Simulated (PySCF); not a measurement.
# FeCl₄: ligand-field states, part 3 of 3

PySCF 2.14.0. Atoms count from 0.

## Step 8: Ligand-field states: state-averaged CASSCF (angle to the S4 axis at 80°)

Job settings and geometry (Å):

```
{"job": {"kind": "lf", "basis": {"metal": "x2c-TZVPall", "ligand": "x2c-SVPall"}, "nevpt": true, "reuse": true}, "charge": 0, "metal": "Fe", "open_shell": "d4"}
Fe     0.000000     0.000000     0.000000
Cl     1.514592     1.514592     0.377685
Cl    -1.514592    -1.514592     0.377685
Cl    -1.514592     1.514592    -0.377685
Cl     1.514592    -1.514592    -0.377685
```

With the program's defaults for keys left out, this is: state-averaged CASSCF of the metal d shell, SC-NEVPT2 on the averaged canonical orbitals, state-interaction spin-orbit coupling.

Standard output:

```text
basis functions 120, electrons 94, active (4e, 5o)
start from the orbitals of the previous structure
stage 1: DIIS on the effective Fock matrix, level shift 0.30
cycle   1  E = -3112.4097541019  dE = -3.112e+03  max|g| = 1.546e+00
cycle   2  E = -3113.6618331259  dE = -1.252e+00  max|g| = 5.607e-01
cycle   3  E = -3113.3874547598  dE =  2.744e-01  max|g| = 1.045e+00
cycle   4  E = -3113.9254665054  dE = -5.380e-01  max|g| = 1.548e-01
cycle   5  E = -3114.0044413229  dE = -7.897e-02  max|g| = 9.416e-02
cycle   6  E = -3114.0098680011  dE = -5.427e-03  max|g| = 1.060e-01
cycle   7  E = -3113.9674554929  dE =  4.241e-02  max|g| = 1.756e-01
cycle   8  E = -3113.8782457118  dE =  8.921e-02  max|g| = 3.423e-01
cycle   9  E = -3113.6033344029  dE =  2.749e-01  max|g| = 6.953e-01
cycle  10  E = -3112.8628556411  dE =  7.405e-01  max|g| = 9.325e-01
cycle  11  E = -3111.9561033334  dE =  9.068e-01  max|g| = 1.481e+00
cycle  12  E = -3110.9280916820  dE =  1.028e+00  max|g| = 2.151e+00
cycle  13  E = -3109.8793867933  dE =  1.049e+00  max|g| = 2.409e+00
cycle  14  E = -3109.0288381390  dE =  8.505e-01  max|g| = 2.287e+00
cycle  15  E = -3108.4695045170  dE =  5.593e-01  max|g| = 2.324e+00
stage 2: quasi-Newton rotations from the point of smallest gradient
cycle  17  E = -3114.0103951356  dE = -5.954e-03  max|g| = 2.224e-01
cycle  18  E = -3114.0311612168  dE = -2.077e-02  max|g| = 1.364e-01
cycle  19  E = -3114.0490909097  dE = -1.793e-02  max|g| = 3.075e-02
cycle  20  E = -3114.0511914554  dE = -2.101e-03  max|g| = 1.060e-02
cycle  21  E = -3114.0523057952  dE = -1.114e-03  max|g| = 1.278e-02
cycle  22  E = -3114.0524860427  dE = -1.802e-04  max|g| = 4.565e-03
cycle  23  E = -3114.0525396543  dE = -5.361e-05  max|g| = 1.349e-03
cycle  24  E = -3114.0525430776  dE = -3.423e-06  max|g| = 1.019e-03
cycle  25  E = -3114.0525447376  dE = -1.660e-06  max|g| = 2.496e-04
cycle  26  E = -3114.0525448535  dE = -1.159e-07  max|g| = 7.566e-05
cycle  27  E = -3114.0525448841  dE = -3.053e-08  max|g| = 3.133e-05
cycle  28  E = -3114.0525448875  dE = -3.408e-09  max|g| = 1.976e-05
cycle  29  E = -3114.0525448885  dE = -1.014e-09  max|g| = 6.470e-06
converged average energy = -3114.0525448885

 mult deg   label        CASSCF/cm-1   NEVPT2/cm-1
   5   1   5B2                 0.0           0.0
   1   1   1A1             38778.0       14668.7
   3   2   3E              27240.6       19636.9
   3   1   3B2             19791.6       19769.2
   3   1   3A2             20756.6       20103.4
   3   1   3A1             21102.4       20829.0
   3   2   3E              25789.7       23096.8
   3   2   3E              21358.3       23302.1
   3   1   3B2             27192.8       25256.4
   3   1   3A2             27017.7       25670.7
   1   1   1B2             28554.0       28420.5
   1   1   1A1             29698.6       29724.5
   1   2   1E              35765.7       30199.3
   3   1   3B1             30457.4       30358.5
   1   2   1E              29426.3       31453.4
   1   2   1E              38046.9       34075.0
   1   1   1B1             34866.4       34225.6
   3   2   3E              35998.2       34225.7
   1   1   1B1             36910.9       34521.5
   1   1   1A2             37255.3       35916.7
   5   2   5E              25183.0       35959.0
   1   1   1B2             39653.2       37165.0
   3   1   3A2             38410.1       38925.7
   1   1   1A1             34198.2       40602.2
   5   1   5B1             25699.5       42555.7
   1   1   1A1             45115.8       43273.8
   3   1   3A2             46813.4       44948.1
   1   2   1E              46459.0       46408.6
   1   1   1A2             47622.9       46567.9
   3   2   3E              41332.4       49456.1
   3   2   3E              42752.7       49667.5
   5   1   5A1             32524.8       51208.7
   3   1   3A2             42702.4       52563.1
   1   1   1B2             48506.7       52673.3
   1   2   1E              49319.8       54129.5
   3   1   3B1             46539.2       56459.8
   3   2   3E              48434.1       56709.0
   3   1   3B1             42901.8       56724.2
   3   1   3B2             46200.6       57035.0
   3   1   3A1             46561.3       59635.5
   3   1   3B2             53817.5       59726.7
   3   2   3E              51584.8       60202.6
   1   2   1E              58010.2       60721.3
   1   1   1B1             51205.1       61502.8
   3   2   3E              53677.4       61649.6
   3   1   3A1             48310.8       61676.9
   1   1   1A1             58257.8       62348.2
   1   1   1B2             63208.7       62930.8
   1   1   1A2             55676.2       63199.8
   1   1   1B1             57217.4       64478.2
   1   2   1E              63595.1       64596.2
   1   1   1B2             59722.1       64956.8
   3   1   3B1             58177.8       67460.8
   3   1   3A1             56087.0       67730.2
   1   1   1B1             71813.6       68719.5
   1   2   1E              61728.7       69480.2
   1   1   1A1             63879.0       69667.9
   1   1   1A1             81079.8       70263.4
   3   1   3B2             71029.9       70886.4
   3   2   3E              74059.8       71842.9

spin-orbit levels / cm-1
      0.00  x1  5B2 1.00
      0.07  x1  5B2 1.00
     13.89  x2  5B2 1.00
     18.50  x1  5B2 1.00
  14611.89  x1  1A1 0.99
  19448.86  x1  3E 0.84 3A2 0.14
  19538.07  x2  3E 0.85 3A2 0.09 3B2 0.03
  19587.82  x1  3E 0.96 3A1 0.04
  19646.12  x1  3E 0.79 3B2 0.21
  19690.26  x1  3E 1.00
  19775.49  x2  3B2 0.95
  19837.60  x1  3B2 0.79 3E 0.21
  20175.49  x2  3A2 0.88 3E 0.10
  20240.95  x1  3A2 0.86 3E 0.13
  20872.13  x2  3A1 0.98
  20894.72  x1  3A1 0.96 3E 0.04
  23002.54  x1  3E 0.99
  23033.32  x1  3E 0.99
  23098.53  x2  3E 0.99
  23205.29  x1  3E 0.92 3E 0.08
  23218.33  x1  3E 0.99
  23309.43  x1  3E 0.99
  23314.73  x1  3E 0.98
  23323.21  x2  3E 1.00
  23336.37  x1  3E 0.91 3E 0.08
  23347.68  x1  3E 1.00
  25256.33  x2  3B2 0.99
  25266.06  x1  3B2 0.99
  25728.03  x2  3A2 0.99
  25761.32  x1  3A2 0.98
```

Run time: 9 s. Hardware: 1 thread of Arm Neoverse V1, shared host; peak memory 0.31 GiB.

Warnings kept with the result: an active orbital is not mainly the metal shell.

An active orbital is only 57 % metal, under the run's own bar for a metal shell, so levels, ζ, ground spin and magnetism of this run may not be those of the metal's shell and are not read here.

## Step 9: Ligand-field states: state-averaged CASSCF (angle to the S4 axis at 90°)

Job settings and geometry (Å):

```
{"job": {"kind": "lf", "basis": {"metal": "x2c-TZVPall", "ligand": "x2c-SVPall"}, "nevpt": true, "reuse": true}, "charge": 0, "metal": "Fe", "open_shell": "d4"}
Fe     0.000000     0.000000     0.000000
Cl     1.537957     1.537957     0.000000
Cl    -1.537957    -1.537957     0.000000
Cl    -1.537957     1.537957     0.000000
Cl     1.537957    -1.537957     0.000000
```

Level: state-averaged CASSCF of the metal d shell, SC-NEVPT2 on the averaged canonical orbitals, state-interaction spin-orbit coupling.

Standard output:

```text
basis functions 120, electrons 94, active (4e, 5o)
start from the orbitals of the previous structure
stage 1: DIIS on the effective Fock matrix, level shift 0.30
cycle   1  E = -3111.4391848625  dE = -3.111e+03  max|g| = 2.067e+00
cycle   2  E = -3113.1836435083  dE = -1.744e+00  max|g| = 5.379e-01
cycle   3  E = -3113.8959091474  dE = -7.123e-01  max|g| = 2.947e-01
cycle   4  E = -3112.7163469970  dE =  1.180e+00  max|g| = 9.637e-01
cycle   5  E = -3111.2801822911  dE =  1.436e+00  max|g| = 1.631e+00
cycle   6  E = -3109.4939170089  dE =  1.786e+00  max|g| = 2.128e+00
cycle   7  E = -3108.8025276072  dE =  6.914e-01  max|g| = 2.309e+00
cycle   8  E = -3109.0545404297  dE = -2.520e-01  max|g| = 2.182e+00
cycle   9  E = -3109.1618880266  dE = -1.073e-01  max|g| = 2.106e+00
cycle  10  E = -3109.2689036062  dE = -1.070e-01  max|g| = 2.053e+00
cycle  11  E = -3109.1850786269  dE =  8.382e-02  max|g| = 2.037e+00
cycle  12  E = -3109.1827841855  dE =  2.294e-03  max|g| = 1.998e+00
cycle  13  E = -3108.8811849704  dE =  3.016e-01  max|g| = 2.218e+00
cycle  14  E = -3109.9369761897  dE = -1.056e+00  max|g| = 2.489e+00
cycle  15  E = -3112.8885301693  dE = -2.952e+00  max|g| = 1.143e+00
stage 2: quasi-Newton rotations from the point of smallest gradient
cycle  18  E = -3113.9484586789  dE = -5.255e-02  max|g| = 1.710e-01
cycle  19  E = -3114.0192431134  dE = -7.078e-02  max|g| = 9.237e-02
cycle  20  E = -3114.0259894091  dE = -6.746e-03  max|g| = 5.294e-02
cycle  21  E = -3114.0303297054  dE = -4.340e-03  max|g| = 1.248e-02
cycle  22  E = -3114.0309236899  dE = -5.940e-04  max|g| = 1.117e-02
cycle  23  E = -3114.0310925403  dE = -1.689e-04  max|g| = 4.614e-03
cycle  24  E = -3114.0311327680  dE = -4.023e-05  max|g| = 1.039e-03
cycle  25  E = -3114.0311345532  dE = -1.785e-06  max|g| = 4.719e-04
cycle  26  E = -3114.0311349310  dE = -3.778e-07  max|g| = 1.086e-04
cycle  27  E = -3114.0311349575  dE = -2.646e-08  max|g| = 3.724e-05
cycle  28  E = -3114.0311349635  dE = -6.083e-09  max|g| = 1.148e-05
cycle  29  E = -3114.0311349641  dE = -5.534e-10  max|g| = 5.621e-06
converged average energy = -3114.0311349641

 mult deg   label        CASSCF/cm-1   NEVPT2/cm-1
   5   1   5B1g                0.0           0.0
   1   1   1A1g            41539.9       13175.2
   3   2   3Eg             28830.3       16588.8
   3   1   3B1g            20162.7       20309.6
   3   1   3A2g            21420.2       20510.1
   3   1   3A1g            21738.8       21699.5
   3   1   3B1g            27745.7       25708.1
   3   2   3Eg             26082.5       25835.6
   3   1   3A2g            27750.6       26114.6
   3   2   3Eg             21435.2       27842.5
   1   1   1B1g            29192.5       29111.3
   3   1   3B2g            31920.8       31647.9
   1   2   1Eg             38739.5       32158.3
   3   2   3Eg             38052.8       32669.1
   1   2   1Eg             37345.3       32995.2
   1   1   1A1g            29889.9       34479.4
   1   1   1B2g            36063.9       34654.6
   1   2   1Eg             29469.5       35463.0
   1   1   1B2g            37861.2       35908.2
   1   1   1A2g            38438.2       36630.5
   1   1   1B1g            40531.0       37312.9
   3   1   3A2g            40796.2       40674.8
   5   2   5Eg             29568.1       41694.1
   1   1   1A1g            47228.1       42250.6
   1   1   1A1g            33516.4       42584.5
   1   2   1Eg             49001.0       44631.9
   5   1   5B2g            28256.1       46317.3
   3   1   3A2g            49589.6       47775.4
   1   1   1A2g            52177.7       51213.0
   3   2   3Eg             44883.7       53878.9
   3   2   3Eg             46482.5       54424.4
   1   1   1B1g            51034.1       54982.4
   3   1   3A2g            45807.9       57912.9
   5   1   5A1g            37082.1       58542.3
   1   2   1Eg             52377.9       59398.1
   3   1   3B2g            45023.0       59650.7
   3   1   3B2g            48670.3       60510.1
   3   2   3Eg             51860.7       62287.7
   3   1   3B1g            50065.9       63236.5
   3   1   3A1g            49497.3       63730.9
   1   1   1B2g            52938.3       65322.6
   1   2   1Eg             61025.8       65454.8
   3   2   3Eg             57705.0       66013.3
   1   1   1A1g            61169.9       66438.3
   3   1   3B1g            58959.8       67117.1
   1   1   1A2g            58068.7       67247.6
   3   2   3Eg             55239.7       67269.5
   3   1   3A1g            51627.7       67972.0
   1   1   1B2g            60752.6       68287.4
   1   1   1B1g            63003.5       69368.9
   1   2   1Eg             67181.5       70031.4
   1   1   1A1g           116727.5       70211.0
   1   1   1B1g            67780.6       71026.4
   1   1   1B2g            75126.0       73713.8
   1   2   1Eg             64232.7       74227.0
   3   1   3A1g            60152.7       74474.3
   3   1   3B2g            62854.6       74754.5
   1   1   1A1g            67662.7       74929.9
   1   1   1A1g            84757.7       75735.6
   3   1   3B1g            75363.7       76637.7

spin-orbit levels / cm-1
      0.00  x1  5B1g 1.00
      0.11  x1  5B1g 1.00
     16.14  x2  5B1g 1.00
     21.50  x1  5B1g 1.00
  13109.08  x1  1A1g 0.98
  16599.09  x2  3Eg 0.99
  16621.41  x1  3Eg 1.00
  16624.26  x1  3Eg 0.99
  16625.04  x1  3Eg 0.97
  16629.22  x1  3Eg 1.00
  20316.13  x2  3B1g 0.99
  20344.75  x1  3B1g 1.00
  20533.82  x2  3A2g 0.98
  20564.00  x1  3A2g 0.99
  21723.53  x2  3A1g 1.00
  21725.66  x1  3A1g 1.00
  25672.44  x1  3B1g 0.69 3Eg 0.30
  25696.17  x2  3B1g 0.88 3Eg 0.10
  25708.47  x1  3Eg 0.99
  25792.50  x1  3Eg 0.69 3B1g 0.30
  25833.36  x2  3Eg 0.84 3B1g 0.11 3A2g 0.04
  25916.01  x1  3Eg 0.84 3A2g 0.15
  25982.16  x1  3Eg 1.00
  26167.31  x2  3A2g 0.94 3Eg 0.05
  26193.97  x1  3A2g 0.82 3Eg 0.15
  27822.68  x1  3Eg 1.00
  27833.77  x1  3Eg 0.98
  27859.64  x1  3Eg 0.99
  27883.34  x2  3Eg 0.99
  27916.39  x1  3Eg 0.99
```

Wall time 9.1 s (1 thread of Arm Neoverse V1, shared host); peak memory 0.31 GiB.

Warnings kept with the result: an active orbital is not mainly the metal shell.

An active orbital is only 56 % metal, under the run's own bar for a metal shell, so levels, ζ, ground spin and magnetism of this run may not be those of the metal's shell and are not read here.

## Step 10: The runs side by side

From the NEVPT2 states (cm⁻¹; the spread is that of the fitted one-electron ligand-field levels):

```
step                     setting  ground state    next state  orbital spread  Racah B    ζ  μ(eff), 300 K
   2                    as given           1A1  5T2 at 13428            9334      632  325           0.55
   3  angle to the S4 axis at 45           3A2   1A1 at 2911           15137      665  322           2.84
   4  angle to the S4 axis at 50           1A1   3A2 at 8190           10802      632  325           0.59
   5  angle to the S4 axis at 60           1A1   5B2 at 7226           12390      633  325           0.59
   6  angle to the S4 axis at 65           5B2   1A1 at 6792           23727      639  325           4.89
   7  angle to the S4 axis at 72           5B2   1A1 at 7998           30070      624  328           4.89
```

## Step 11: What came out

What follows sums up all 3 parts.

| quantity | value |
| --- | --- |
| spin-orbit constant ζ (step 2, state-averaged CASSCF) | 325 cm⁻¹ |
| ground multiplicity, μ(eff) at 300 K (step 2, 4 donors at 2.18 Å) | 1, 0.55 μB |
| ground multiplicity, μ(eff) at 300 K (step 3, 4 donors at 2.17 Å) | 3, 2.84 μB |
| ground multiplicity, μ(eff) at 300 K (step 4, 4 donors at 2.18 Å) | 1, 0.59 μB |
| ground multiplicity, μ(eff) at 300 K (step 5, 4 donors at 2.17 Å) | 1, 0.59 μB |
| ground multiplicity, μ(eff) at 300 K (step 6, 4 donors at 2.18 Å) | 5, 4.89 μB |
| ground multiplicity, μ(eff) at 300 K (step 7, 4 donors at 2.17 Å) | 5, 4.89 μB |

In words: In step 2 the ground spin is not settled: NEVPT2 puts multiplicity 1 lowest, 13428 cm⁻¹ below multiplicity 5, and CASSCF favours 5. In step 2, χT goes from 0.00 at 2 K to 0.04 cm³ K/mol at 300 K: the ground level is non-magnetic, and only a small temperature-independent term remains. In step 3 the ground spin is not settled: NEVPT2 puts multiplicity 3 lowest, 2911 cm⁻¹ below multiplicity 1, and CASSCF favours 5. In step 4 the ground spin is not settled: NEVPT2 puts multiplicity 1 lowest, 8190 cm⁻¹ below multiplicity 3, and CASSCF favours 5. In step 5 the ground spin is not settled: NEVPT2 puts multiplicity 1 lowest, 7226 cm⁻¹ below multiplicity 5, and CASSCF favours 5. Steps 8, 9 are set aside: its active space failed the test for the metal's shell. The spread of the ligand-field levels runs from 9334 cm⁻¹ (as given) to 30070 cm⁻¹ (angle to the S4 axis at 72); μ(eff) at 300 K: 0.55 to 4.89 μB; the ground multiplicity changes (1, 3, 5). The bonding is strongly covalent, and an active space of the metal's shell alone is small for it, so these values are rough.
